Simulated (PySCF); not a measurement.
# C₆H₅O₃−: a tour of settings, part 2 of 2

PySCF 2.14.0. Atoms count from 0. The steps go on from the part before.

## 5. J couplings: B97-D/6-31G*

Job settings and geometry (Å):

```
{"job": {"kind": "j", "xc": "B97-D", "basis": "6-31G*", "scf": {"conv": 0.001, "max_cycle": 53}}, "charge": -1, "multiplicity": 1}
C     -2.170543    -0.112308    -0.389565
C     -1.052781    -0.551630     0.546551
O     -1.312086    -1.259416     1.529381
C      0.246441    -0.099209     0.207868
C      1.453667    -0.377583     0.928986
C      2.459633     0.233723     0.280639
O      2.007469     0.904043    -0.828013
C      0.629854     0.713560    -0.898258
O     -0.003823     1.225415    -1.818982
H     -3.124333    -0.510227    -0.043935
H     -1.961795    -0.461543    -1.398258
H     -2.209272     0.973968    -0.428589
H      1.520303    -0.968795     1.822048
H      3.516588     0.289529     0.467961
```

Method: B97-D/6-31G* indirect spin-spin coupling, non-relativistic, gas phase.

Output:

```text
final grid: 127736 points
cycle   1  E = -456.6593365787  dE =  1.607e+00  |g| = 1.339e+00  |ddm| = 4.164e+00
cycle   2  E = -454.8100412412  dE =  1.849e+00  |g| = 3.139e+00  |ddm| = 6.919e+00
cycle   3  E = -456.9034087983  dE = -2.093e+00  |g| = 7.076e-01  |ddm| = 6.117e+00
cycle   4  E = -457.0163656059  dE = -1.130e-01  |g| = 2.415e-01  |ddm| = 9.800e-01
cycle   5  E = -457.0213508242  dE = -4.985e-03  |g| = 1.740e-01  |ddm| = 3.738e-01
cycle   6  E = -457.0284349128  dE = -7.084e-03  |g| = 4.968e-02  |ddm| = 2.377e-01
cycle   7  E = -457.0290927553  dE = -6.578e-04  |g| = 1.656e-02  |ddm| = 6.795e-02
converged SCF energy = -457.0290927553

Indirect spin-spin couplings (Hz)
  i      j    bonds     total        FC       PSO       DSO        SD
  0 C    9 H    1    131.829   130.015     1.008     0.806         -
  0 C   10 H    1    134.934   133.222     0.859     0.852         -
  0 C   11 H    1    134.922   133.210     0.859     0.852         -
  0 C   12 H    4     -0.396    -0.326     0.205    -0.274         -
  0 C   13 H    5      0.266     0.360     0.195    -0.289         -
  1 C    9 H    2     -6.173    -5.935    -0.273     0.035         -
  1 C   10 H    2     -4.545    -4.504    -0.184     0.142         -
  1 C   11 H    2     -4.543    -4.502    -0.184     0.143         -
  1 C   12 H    3      0.778     0.942    -0.195     0.030         -
  2 O    9 H    3     -1.019    -1.424     0.420    -0.015         -
  2 O   10 H    3     -1.135    -1.577     0.219     0.223         -
  2 O   11 H    3     -1.135    -1.576     0.219     0.223         -
  2 O   12 H    4     -0.373    -0.403     0.140    -0.111         -
  2 O   13 H    5      0.319     0.273    -0.095     0.140         -
  3 C    9 H    3      1.948     2.091     0.195    -0.338         -
  3 C   10 H    3      0.224     0.247    -0.203     0.181         -
  3 C   11 H    3      0.221     0.243    -0.203     0.180         -
  3 C   12 H    2      0.520     1.099    -0.420    -0.158         -
  3 C   13 H    3      2.071     2.389     0.173    -0.491         -
  4 C    9 H    4      0.862     0.961     0.190    -0.289         -
  4 C   10 H    4     -0.707    -0.648     0.144    -0.203         -
  4 C   11 H    4     -0.708    -0.649     0.144    -0.203         -
  4 C   12 H    1    151.276   149.919     0.230     1.126         -
  4 C   13 H    2      4.454     5.700    -0.754    -0.492         -
  5 C   10 H    5      0.671     0.767     0.124    -0.221         -
  5 C   11 H    5      0.671     0.768     0.124    -0.220         -
  5 C   12 H    2      4.794     6.058    -0.882    -0.382         -
  5 C   13 H    1    172.309   171.027     0.124     1.157         -
  6 O    9 H    5     -0.200    -0.270    -0.098     0.168         -
  6 O   12 H    3      0.187    -0.313     0.193     0.307         -
  6 O   13 H    2    -13.863   -14.147     0.161     0.123         -
  7 C    9 H    4     -0.174    -0.045     0.111    -0.239         -
  7 C   12 H    3      5.288     5.512     0.177    -0.401         -
  7 C   13 H    3      5.537     5.856     0.204    -0.523         -
  8 O    9 H    5     -0.979    -1.042    -0.064     0.127         -
  8 O   10 H    5     -0.810    -0.883     0.274    -0.202         -
  8 O   11 H    5     -0.803    -0.875     0.274    -0.202         -
  8 O   13 H    4      0.233    -0.073     0.045     0.261         -
  9 H   10 H    2    -12.616   -11.612     1.325    -2.329         -
  9 H   11 H    2    -12.612   -11.608     1.326    -2.329         -
  9 H   12 H    5     -0.397    -0.017     0.642    -1.022         -
  9 H   13 H    6     -0.391     0.045     0.675    -1.111         -
 10 H   11 H    2    -18.037   -17.318     1.132    -1.851         -
 10 H   12 H    5     -0.260     0.151     0.632    -1.043         -
 10 H   13 H    6     -0.803    -0.395     0.629    -1.037         -
 11 H   12 H    5     -0.260     0.151     0.631    -1.043         -
 11 H   13 H    6     -0.804    -0.395     0.629    -1.037         -
 12 H   13 H    3      2.220     2.953     0.352    -1.085         -
```

Run time: 14 s. Hardware: 1 thread of Arm Neoverse V1, shared host; peak memory 0.51 GiB.

A normal end doesn't make this result sound: the SCF threshold of 0.001 Eh is far too loose. Its HOMO lies at 0.78 eV, against -0.80 eV in step 4 (PBE0/pcSseg-1); above zero, the added electrons are held by the basis alone.

## 6. Spin-spin couplings: PBE0/pcseg-1 in benzene

Settings changed since step 5:

```diff
@@ -1,2 +1,2 @@
-{"job": {"kind": "j", "xc": "B97-D", "basis": "6-31G*", "scf": {"conv": 0.001, "max_cycle": 53}}, "charge": -1, "multiplicity": 1}
+{"job": {"kind": "j", "xc": "PBE0", "basis": "pcseg-1", "solvent": "benzene"}, "charge": -1, "multiplicity": 1}
 C     -2.170543    -0.112308    -0.389565
```

Level: PBE0/pcseg-1 indirect spin-spin coupling, non-relativistic, IEF-PCM benzene.

Output:

```text
coarse grid: 12880 points
cycle   1  E = -456.5120072048  dE =  1.706e+00  |g| = 1.070e+00  |ddm| = 4.264e+00
cycle   2  E = -456.0045458076  dE =  5.075e-01  |g| = 1.950e+00  |ddm| = 4.256e+00
cycle   3  E = -456.7257242545  dE = -7.212e-01  |g| = 2.602e-01  |ddm| = 3.196e+00
cycle   4  E = -456.7403810457  dE = -1.466e-02  |g| = 7.466e-02  |ddm| = 3.447e-01
cycle   5  E = -456.7413133520  dE = -9.323e-04  |g| = 2.697e-02  |ddm| = 8.059e-02
cycle   6  E = -456.7414623027  dE = -1.490e-04  |g| = 5.823e-03  |ddm| = 2.814e-02
cycle   7  E = -456.7414679207  dE = -5.618e-06  |g| = 2.464e-03  |ddm| = 8.538e-03
final grid: 127736 points
cycle   8  E = -456.8261973499  dE = -1.556e-06  |g| = 1.631e-02  |ddm| = 3.769e-02
cycle   9  E = -456.8260754105  dE =  1.219e-04  |g| = 2.964e-02  |ddm| = 4.857e-02
cycle  10  E = -456.8262500191  dE = -1.746e-04  |g| = 2.078e-03  |ddm| = 3.353e-02
cycle  11  E = -456.8262509123  dE = -8.932e-07  |g| = 3.211e-04  |ddm| = 2.393e-03
cycle  12  E = -456.8262509285  dE = -1.617e-08  |g| = 1.548e-04  |ddm| = 5.017e-04
cycle  13  E = -456.8262509331  dE = -4.675e-09  |g| = 4.852e-05  |ddm| = 2.237e-04
cycle  14  E = -456.8262509337  dE = -5.247e-10  |g| = 1.317e-05  |ddm| = 7.759e-05
converged SCF energy = -456.8262509337

Indirect spin-spin couplings (Hz)
  i      j    bonds     total        FC       PSO       DSO        SD
  0 C    9 H    1    135.065   133.445     0.872     0.747         -
  0 C   10 H    1    135.527   133.903     0.823     0.800         -
  0 C   11 H    1    135.546   133.924     0.823     0.800         -
  0 C   12 H    4     -0.399    -0.333     0.208    -0.275         -
  0 C   13 H    5      0.246     0.338     0.199    -0.290         -
  1 C    9 H    2     -5.199    -4.899    -0.322     0.022         -
  1 C   10 H    2     -3.936    -3.909    -0.157     0.130         -
  1 C   11 H    2     -3.944    -3.918    -0.156     0.130         -
  1 C   12 H    3      0.883     1.048    -0.191     0.026         -
  2 O    9 H    3     -1.160    -1.629     0.482    -0.012         -
  2 O   10 H    3     -1.722    -2.153     0.205     0.227         -
  2 O   11 H    3     -1.720    -2.150     0.204     0.226         -
  2 O   13 H    5      0.426     0.384    -0.100     0.142         -
  3 C    9 H    3      2.609     2.741     0.209    -0.341         -
  3 C   10 H    3      0.302     0.300    -0.175     0.177         -
  3 C   11 H    3      0.303     0.301    -0.175     0.177         -
  3 C   12 H    2      1.403     1.971    -0.398    -0.170         -
  3 C   13 H    3      2.812     3.071     0.238    -0.497         -
  4 C    9 H    4      0.911     1.007     0.195    -0.291         -
  4 C   10 H    4     -0.678    -0.615     0.141    -0.204         -
  4 C   11 H    4     -0.679    -0.616     0.141    -0.204         -
  4 C   12 H    1    162.549   161.591    -0.088     1.045         -
  4 C   13 H    2      5.774     7.061    -0.782    -0.505         -
  5 C   10 H    5      0.617     0.715     0.122    -0.220         -
  5 C   11 H    5      0.618     0.716     0.122    -0.220         -
  5 C   12 H    2      4.565     6.013    -1.056    -0.392         -
  5 C   13 H    1    184.850   183.975    -0.192     1.067         -
  6 O    9 H    5     -0.151    -0.211    -0.109     0.169         -
  6 O   12 H    3     -0.253    -0.663     0.098     0.311         -
  6 O   13 H    2    -14.891   -15.223     0.200     0.133         -
  7 C   12 H    3      5.402     5.620     0.189    -0.407         -
  7 C   13 H    3      5.658     5.958     0.231    -0.530         -
  8 O    9 H    5     -1.098    -1.152    -0.076     0.129         -
  8 O   10 H    5     -0.572    -0.647     0.277    -0.202         -
  8 O   11 H    5     -0.576    -0.651     0.277    -0.202         -
  9 H   10 H    2    -10.903   -10.447     1.993    -2.448         -
  9 H   11 H    2    -10.914   -10.459     1.993    -2.448         -
  9 H   12 H    5     -0.376    -0.031     0.685    -1.031         -
  9 H   13 H    6     -0.336     0.060     0.724    -1.120         -
 10 H   11 H    2    -16.594   -16.403     1.770    -1.961         -
 10 H   12 H    5     -0.214     0.153     0.686    -1.054         -
 10 H   13 H    6     -0.741    -0.354     0.658    -1.045         -
 11 H   12 H    5     -0.214     0.153     0.686    -1.053         -
 11 H   13 H    6     -0.741    -0.354     0.658    -1.045         -
 12 H   13 H    3      2.494     3.036     0.588    -1.129         -
```

Wall time 16 s (1 thread of Arm Neoverse V1, shared host); peak memory 0.84 GiB.

This basis has no tight s functions, so the Fermi-contact terms are rough.

In short: J(C5,H13) 184.8 Hz, J(C4,H12) 162.5 Hz, J(C0,H9) 135.4 Hz (means over like pairs).

## 7. Comparing the runs: spin-spin couplings

Couplings (Hz), each a mean over the pairs like the one named, with basis size and wall time:

```csv
run,C5–H13,C4–H12,C0–H9,O6–H13,H9–H10,C7–H13,C7–H12,functions,time
PBE0/pcSseg-1,179.9,159.1,137.8,-14.0,-13.5,5.6,5.5,178,21 s
PBE0/pcseg-1 in benzene,184.8,162.5,135.4,-14.9,-12.8,5.7,5.4,151,16 s
```

## 8. Results

This closing draws on all 2 parts.

| quantity | value |
| --- | --- |
| ¹³C shifts against TMS (PBE0/pcSseg-1) | 187.7, 177.0, 125.2, 116.0, 96.6, 32.4 ppm |
| ¹H shifts against TMS (PBE0/pcSseg-1, means over atoms taken as alike) | 6.43, 6.07, 2.08 ppm |
| ¹⁷O shifts against H2O (PBE0/pcSseg-1) | 490.2, 319.4, 281.8 ppm |
| lowest singlet (PBE0/def2-SVPD) | 4.29 eV (289 nm), f = 0.012 |
| brightest single state of those computed | state 2, 4.52 eV, f = 0.315 |
| lowest triplet | 3.03 eV |
| largest coupling of the table (PBE0/pcSseg-1) | ¹J(C,H) C5–H13, 179.9 Hz |
| range of J(C5,H13), mean over like pairs | 179.9 to 184.8 Hz |
| property runs in this session | 5, of which 0 failed and 1 gave unsound results |

Single values in the summary come from the first sound run of each kind (PBE0/pcSseg-1; PBE0/def2-SVPD; PBE0/pcSseg-1), which need not be the best level. At PBE0/pcSseg-1: The largest span, 877 ppm, is at O2, where the paramagnetic term is -557 ppm. The first singlet state (HOMO→LUMO+1 0.98) lies at 4.29 eV and is weak; of the 6 states computed, the strongest absorption comes from state 2 at 4.52 eV. The lowest triplet lies 1.26 eV below the lowest singlet (triplets in Tamm-Dancoff, singlets in full TDDFT). The lowest singlet lies above −ε(HOMO); no detachment energy was computed, so the anion's states may not be bound. Of the pairs tabulated at PBE0/pcSseg-1, C5–H13 couples most strongly (179.9 Hz; Fermi contact 178.3 Hz). Couplings across rotatable bonds belong to this one conformer; where others are populated, the observed values are averages. The coupling C5–H13, as a mean over pairs of its kind, runs from 179.9 Hz (PBE0/pcSseg-1) to 184.8 Hz (PBE0/pcseg-1 in benzene). Couplings from bases without tight functions are rough.
